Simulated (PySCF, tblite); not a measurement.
# C₄H₁₀GeO₃: geometry, infrared bands and NMR shifts

Wanted: the infrared bands and NMR shifts of C₄H₁₀GeO₃ (`CC[C@H]1OC[O][GeH2][O]1`), by calculation.

Computed with tblite 0.8.0 and PySCF 2.14.0, with density-fitted response routines of our own, on a single molecule in the gas phase. Atoms count from 0, in the outputs and in this text.

## 1. The starting structure

18 atoms, charge 0, multiplicity 1; geometry from: force field or distance geometry start.

Bonds of the start (Å): C0–C1 1.54, C1–C2 1.52, C2–O3 1.41, O3–C4 1.41, C4–O5 1.41, O5–Ge6 1.80, Ge6–O7 1.80, O7–C2 1.42, C0–H8 1.11, C0–H9 1.10, C0–H10 1.11, C1–H11 1.13, C1–H12 1.11, C2–H13 1.12, C4–H14 1.10, C4–H15 1.11, Ge6–H16 1.55, Ge6–H17 1.54.

## 2. Relaxing the molecule with GFN2-xTB

What the job is given:

```
{"job": {"kind": "relax", "xc": "GFN2-xTB", "basis": "xTB"}, "charge": 0, "multiplicity": 1}
C      2.534200    -0.459500    -0.211500
C      1.579400     0.442800     0.584400
C      0.144100     0.324100     0.113600
O     -0.323400    -0.990100     0.333600
C     -1.485500    -1.262100    -0.419500
O     -2.636800    -0.700000     0.160000
Ge    -2.339600     1.068800     0.290800
O     -0.632500     1.263900     0.835700
H      2.499500    -0.185300    -1.285400
H      3.560900    -0.328400     0.162200
H      2.238500    -1.525900    -0.097500
H      1.638100     0.154000     1.670200
H      1.919600     1.493600     0.505000
H      0.144800     0.594200    -0.978400
H     -1.628800    -2.351600    -0.450800
H     -1.386700    -0.949600    -1.482100
H     -3.297900     1.686100     1.347400
H     -2.536700     1.731300    -1.089100
```

Started as:

```
> OMP_NUM_THREADS=1 python probes_run.py task.json out
```

The driver reads the jobs from task.json and runs them one after another.

Output:

```text
step      E/eV     max force
  0    -757.19527    1.482
  1    -757.32669    0.881
  2    -757.40052    0.534
  3    -757.41938    0.433
  4    -757.44590    0.291
  5    -757.45320    0.241
  6    -757.46088    0.196
  7    -757.46540    0.162
  8    -757.47005    0.137
  9    -757.47341    0.137
 10    -757.47649    0.145
 11    -757.48012    0.159
 12    -757.48519    0.187
 13    -757.49083    0.167
 14    -757.49560    0.151
 15    -757.49907    0.123
 16    -757.50220    0.126
 17    -757.50607    0.144
 18    -757.51076    0.174
 19    -757.51544    0.163
 20    -757.51991    0.164
 21    -757.52480    0.177
 22    -757.52976    0.155
 23    -757.53424    0.151
 24    -757.53824    0.149
 25    -757.54221    0.151
 26    -757.54648    0.158
 27    -757.55099    0.160
 28    -757.55549    0.176
 29    -757.55987    0.202
 30    -757.56401    0.168
 31    -757.56768    0.125
 32    -757.56967    0.169
 33    -757.57199    0.205
 34    -757.57454    0.152
 35    -757.57841    0.123
 36    -757.58189    0.151
 37    -757.58781    0.221
 38    -757.59429    0.223
 39    -757.59987    0.169
 40    -757.60262    0.151
 41    -757.60430    0.259
 42    -757.60892    0.156
 43    -757.61168    0.134
 44    -757.61685    0.095
 45    -757.61900    0.092
 46    -757.62123    0.109
 47    -757.62287    0.101
 48    -757.62417    0.099
 49    -757.62510    0.071
 50    -757.62583    0.051
 51    -757.62635    0.050
 52    -757.62679    0.055
 53    -757.62722    0.049
 54    -757.62762    0.044
 55    -757.62793    0.040
 56    -757.62818    0.046
 57    -757.62842    0.040
 58    -757.62868    0.045
 59    -757.62900    0.048
 60    -757.62940    0.055
 61    -757.62989    0.058
 62    -757.63041    0.055
 63    -757.63088    0.048
 64    -757.63131    0.052
 65    -757.63174    0.055
 66    -757.63225    0.054
 67    -757.63287    0.063
 68    -757.63360    0.059
 69    -757.63453    0.074
 70    -757.63579    0.084
 71    -757.63743    0.121
 72    -757.63932    0.133
 73    -757.64128    0.109
 74    -757.64309    0.108
 75    -757.64466    0.102
 76    -757.64618    0.119
 77    -757.64758    0.104
 78    -757.64874    0.082
 79    -757.64973    0.092
 80    -757.65045    0.070
 81    -757.65166    0.070
 82    -757.65268    0.076
 83    -757.65385    0.069
 84    -757.65464    0.071
 85    -757.65503    0.065
 86    -757.65582    0.066
 87    -757.65647    0.055
 88    -757.65715    0.036
 89    -757.65731    0.036
 90    -757.65747    0.031
 91    -757.65763    0.024
 92    -757.65782    0.027
 93    -757.65799    0.027
 94    -757.65814    0.029
 95    -757.65826    0.026
 96    -757.65836    0.020
 97    -757.65842    0.018
 98    -757.65847    0.015
 99    -757.65853    0.017
100    -757.65858    0.015
101    -757.65863    0.013
102    -757.65866    0.011
103    -757.65868    0.012
104    -757.65870    0.012
105    -757.65874    0.012
106    -757.65877    0.014
107    -757.65881    0.013
108    -757.65884    0.010
```

Hardware: 1 thread of Arm Neoverse N1, shared host.

Along the way: (not every step is listed)

| step | energy from step 0 (eV) | largest force (eV/Å) |
| --- | --- | --- |
| 0 | 0.0000 | 1.4817 |
| 1 | -0.1314 | 0.8807 |
| 2 | -0.2052 | 0.5337 |
| 3 | -0.2241 | 0.4330 |
| 4 | -0.2506 | 0.2913 |
| 5 | -0.2579 | 0.2406 |
| 6 | -0.2656 | 0.1961 |
| 7 | -0.2701 | 0.1615 |
| 8 | -0.2748 | 0.1374 |
| 17 | -0.3108 | 0.1444 |
| 26 | -0.3512 | 0.1580 |
| 35 | -0.3831 | 0.1227 |
| 44 | -0.4216 | 0.0948 |
| 53 | -0.4319 | 0.0489 |
| 62 | -0.4351 | 0.0554 |
| 71 | -0.4422 | 0.1214 |
| 80 | -0.4552 | 0.0697 |
| 89 | -0.4620 | 0.0357 |
| 98 | -0.4632 | 0.0154 |
| 103 | -0.4634 | 0.0116 |
| 104 | -0.4634 | 0.0117 |
| 105 | -0.4635 | 0.0122 |
| 106 | -0.4635 | 0.0145 |
| 107 | -0.4635 | 0.0134 |
| 108 | -0.4636 | 0.0102 |

Close pairs (by a distance rule), those that changed most:

| bond | before (Å) | after (Å) | change (Å) |
| --- | --- | --- | --- |
| Ge6–H17 | 1.543 | 1.490 | -0.054 |
| Ge6–H16 | 1.554 | 1.507 | -0.047 |
| Ge6–O7 | 1.803 | 1.766 | -0.037 |
| C1–H11 | 1.125 | 1.091 | -0.034 |
| C0–H10 | 1.112 | 1.087 | -0.026 |
| O5–Ge6 | 1.798 | 1.776 | -0.022 |
| C0–H8 | 1.109 | 1.088 | -0.021 |
| C2–H13 | 1.125 | 1.105 | -0.020 |

The final coordinates are the input of the step that follows.

## 3. Vibrational analysis with GFN2-xTB

What the job is given:

```
{"job": {"kind": "ir", "xc": "GFN2-xTB", "basis": "xTB"}, "charge": 0, "multiplicity": 1}
C      2.523089    -0.490321     0.115825
C      1.470966     0.561592     0.436097
C      0.185138     0.335638    -0.354445
O     -0.403554    -0.850738     0.119362
C     -1.535935    -1.242215    -0.592805
O     -2.649250    -0.435676    -0.339121
Ge    -2.260739     1.093199     0.476816
O     -0.670186     1.438477    -0.208077
H      2.819012    -0.430122    -0.929221
H      3.404644    -0.339640     0.733013
H      2.125436    -1.483076     0.309146
H      1.208963     0.530210     1.494836
H      1.832261     1.562674     0.198399
H      0.410926     0.226773    -1.430236
H     -1.763983    -2.262274    -0.261765
H     -1.326151    -1.246051    -1.674573
H     -2.201485     0.909460     1.971765
H     -3.177910     2.128408    -0.076673
```

Output:

```text
mode    cm-1     km/mol
  1      44.1      0.93
  2      83.3      1.66
  3     115.2     12.13
  4     183.1      1.00
  5     223.4      4.30
  6     269.2      8.66
  7     297.2     32.57
  8     331.5     11.75
  9     409.7      3.75
 10     484.2     47.74
 11     501.6     27.57
 12     519.2     59.15
 13     571.5     93.52
 14     602.0     36.52
 15     649.3     87.52
 16     705.8     42.94
 17     768.4    191.74
 18     795.6      1.34
 19     908.7     27.95
 20     952.3     38.89
 21    1008.2     13.49
 22    1050.9    198.90
 23    1066.0     87.70
 24    1080.8    154.32
 25    1100.3     73.59
 26    1124.6     41.85
 27    1154.5     42.93
 28    1228.0      0.14
 29    1249.1     18.10
 30    1292.8      6.42
 31    1306.2     20.82
 32    1340.2     28.46
 33    1348.8     16.36
 34    1406.1      1.52
 35    1464.9      1.62
 36    1475.2      0.99
 37    1495.2      4.45
 38    1500.6      4.06
 39    1912.2    263.47
 40    2058.7    324.10
 41    2814.8     87.63
 42    2847.5     75.98
 43    2926.2     51.44
 44    2988.3     24.65
 45    2997.9     19.30
 46    3034.6     42.71
 47    3046.2     31.59
 48    3051.7     21.05
```

Which atoms move in the most intense modes:

| cm⁻¹ | km/mol | atoms |
| --- | --- | --- |
| 572 | 93.5 | O7 59 %, C2 13 % |
| 768 | 191.7 | H17 50 %, H16 47 % |
| 1051 | 198.9 | C4 33 %, O5 23 %, O3 20 % |
| 1066 | 87.7 | C4 22 %, H14 15 %, H15 13 % |
| 1081 | 154.3 | C4 21 %, C2 13 %, O3 13 % |
| 1912 | 263.5 | H16 97 % |
| 2059 | 324.1 | H17 97 % |
| 2815 | 87.6 | H13 94 % |

## 4. Shielding tensors: PBE0/pcSseg-1

Settings changed since step 3:

```diff
@@ -1,2 +1,2 @@
-{"job": {"kind": "ir", "xc": "GFN2-xTB", "basis": "xTB"}, "charge": 0, "multiplicity": 1}
+{"job": {"kind": "nmr", "xc": "PBE0", "basis": "pcSseg-1"}, "charge": 0, "multiplicity": 1}
 C      2.523089    -0.490321     0.115825
```

Level: GIAO PBE0/pcSseg-1 NMR shielding, non-relativistic, gas phase.

Output:

```text
coarse grid: 68400 points
cycle   1  E = -2459.9491828852  dE =  5.954e-01  |g| = 1.371e+00  |ddm| = 3.843e+00
cycle   2  E = -2459.6628206167  dE =  2.864e-01  |g| = 1.855e+00  |ddm| = 1.972e+00
cycle   3  E = -2460.1867882116  dE = -5.240e-01  |g| = 2.074e-01  |ddm| = 1.354e+00
cycle   4  E = -2460.1929217028  dE = -6.133e-03  |g| = 9.290e-02  |ddm| = 1.881e-01
cycle   5  E = -2460.1942496918  dE = -1.328e-03  |g| = 2.294e-02  |ddm| = 7.106e-02
cycle   6  E = -2460.1943314143  dE = -8.172e-05  |g| = 5.127e-03  |ddm| = 1.670e-02
cycle   7  E = -2460.1943356896  dE = -4.275e-06  |g| = 6.702e-04  |ddm| = 4.105e-03
final grid: 145216 points
cycle   8  E = -2460.1943217556  dE = -3.306e-08  |g| = 8.795e-04  |ddm| = 1.994e-03
cycle   9  E = -2460.1943215836  dE =  1.720e-07  |g| = 1.314e-03  |ddm| = 1.522e-03
cycle  10  E = -2460.1943219089  dE = -3.253e-07  |g| = 1.450e-04  |ddm| = 9.140e-04
cycle  11  E = -2460.1943219130  dE = -4.179e-09  |g| = 2.236e-05  |ddm| = 1.199e-04
cycle  12  E = -2460.1943219131  dE = -8.913e-11  |g| = 5.561e-06  |ddm| = 1.871e-05
converged SCF energy = -2460.1943219131

GIAO shielding tensors (ppm)
atom      isotropic    diamagn.    paramagn.     s11        s22        s33       span
  0 C      175.831     247.207     -71.376    167.445    172.215    187.831     20.386
  1 C      150.296     248.411     -98.115    132.077    147.125    171.686     39.609
  2 C       76.657     244.112    -167.455     65.316     80.621     84.033     18.717
  3 O      191.438     401.878    -210.440    138.113    165.266    270.936    132.822
  4 C       87.937     241.196    -153.259     67.566     87.373    108.871     41.305
  5 O      258.687     404.504    -145.817    166.946    269.388    339.727    172.781
  6 Ge    1352.555    2756.735   -1404.180   1249.838   1387.357   1420.469    170.631
  7 O      233.762     405.123    -171.361    170.111    237.649    293.525    123.414
  8 H       30.921      29.589       1.332     26.542     28.818     37.404     10.861
  9 H       30.710      27.744       2.965     26.101     27.733     38.295     12.194
 10 H       30.584      30.616      -0.032     25.361     30.706     35.686     10.324
 11 H       29.999      32.249      -2.250     26.000     30.751     33.247      7.247
 12 H       30.036      31.049      -1.013     25.186     30.139     34.784      9.598
 13 H       26.611      32.822      -6.210     23.315     26.630     29.890      6.576
 14 H       25.945      28.822      -2.877     20.645     25.758     31.430     10.785
 15 H       26.216      30.005      -3.789     21.258     26.424     30.965      9.707
 16 H       25.697      29.036      -3.339     19.512     20.659     36.921     17.409
 17 H       26.657      28.228      -1.570     20.283     20.550     39.139     18.857
```

It took 69 s on 1 thread of Arm Neoverse N1, shared host; peak memory 0.87 GiB.

The references, computed at this level on geometries of the same kind, shield at (ppm): 1H TMS 31.72, 13C TMS 186.9, 17O H2O 336.1, 73Ge GeMe4 1331. Their shielding less the atom's gives the shift. The references are single molecules in the gas phase, so shifts against H2O, NH3, PH3, H3PO4 or CFCl3 are not on the usual liquid scales and can be off by tens of ppm. Atoms listed in one row are averaged.

| atoms | environment | σ (ppm) | δ (ppm) |
| --- | --- | --- | --- |
| C2 | sp3 carbon bearing two oxygens | 76.7 | 110.3 |
| C4 | sp3 carbon bearing two oxygens | 87.9 | 99.0 |
| C1 | sp3 CH2 | 150.3 | 36.6 |
| C0 | methyl carbon | 175.8 | 11.1 |
| H16 | hydrogen on a germanium bonded to 2 O, in a 6-membered ring | 25.70 | 6.02 |
| H14 | hydrogen on an sp3 carbon bearing two oxygens | 25.94 | 5.77 |
| H15 | hydrogen on an sp3 carbon bearing two oxygens | 26.22 | 5.50 |
| H13 | hydrogen on an sp3 carbon bearing two oxygens | 26.61 | 5.11 |
| H17 | hydrogen on a germanium bonded to 2 O, in a 6-membered ring | 26.66 | 5.06 |
| H11 | hydrogen on an sp3 CH2 | 30.00 | 1.72 |
| H12 | hydrogen on an sp3 CH2 | 30.04 | 1.68 |
| H8, H9, H10 | hydrogen on a methyl carbon | 30.74 | 0.98 |
| O3 | ether oxygen | 191.4 | 144.6 |
| O7 | oxygen bonded to C, Ge, in a 6-membered ring | 233.8 | 102.3 |
| O5 | oxygen bonded to C, Ge, in a 6-membered ring | 258.7 | 77.4 |
| Ge6 | germanium bonded to 2 O, 2 H, in a 6-membered ring | 1353 | -22 |

Charges from the same density, by scheme (e):

| atoms | Mulliken | IAO | Hirshfeld | ESP fit |
| --- | --- | --- | --- | --- |
| C0 | -0.28 | -0.42 | -0.12 | -0.23 |
| C1 | -0.22 | -0.26 | -0.08 | -0.13 |
| C2 | 0.35 | 0.27 | 0.11 | 0.48 |
| O3 | -0.53 | -0.40 | -0.13 | -0.38 |
| C4 | 0.36 | 0.13 | 0.06 | 0.21 |
| O5 | -0.72 | -0.64 | -0.27 | -0.49 |
| Ge6 | 0.91 | 1.06 | 0.49 | 0.73 |
| O7 | -0.71 | -0.64 | -0.26 | -0.58 |

Mayer bond orders: C0–C1 1.05, C1–C2 1.02, C2–O3 0.90, O3–C4 0.94, C4–O5 0.93, O5–Ge6 0.82, Ge6–O7 0.82, O7–C2 0.90.

Ring of atoms C2, O3, C4, O5, Ge6, O7: NICS(0) -2.0, NICS(1) -1.7, NICS(1)zz 3.6 ppm (means of both faces; NICS(1) differs between them: -3.1 and -0.2).

## 5. Outcome

| quantity | value |
| --- | --- |
| strongest single infrared mode (GFN2-xTB) | 2059 cm⁻¹, 324 km/mol |
| zero-point energy (GFN2-xTB) | 85.5 kcal/mol |
| 13C shifts against TMS (PBE0/pcSseg-1) | 110.3, 99.0, 36.6, 11.1 ppm |
| 1H shifts against TMS (PBE0/pcSseg-1, means over atoms taken as alike) | 6.02, 5.77, 5.50, 5.11, 5.06, 1.72, 1.68, 0.98 ppm |
| 17O shifts against H2O (PBE0/pcSseg-1) | 144.6, 102.3, 77.4 ppm |
| 73Ge shifts against GeMe4 (PBE0/pcSseg-1) | -22 ppm |

What this shows: Relaxing lowered the energy by 0.464 eV in 108 steps; the close pair that moved most is Ge6–H17, from 1.543 to 1.490 Å. All 48 modes are real, so the xTB geometry is a minimum. The strongest single mode, at 2059 cm⁻¹, moves mainly H17. GFN2-xTB is a fitted tight-binding method: band positions and strengths are rough. Its intensities can rank the bands wrongly. Spin-orbit coupling is left out, which matters for shieldings and couplings at and beside the heavy atoms.
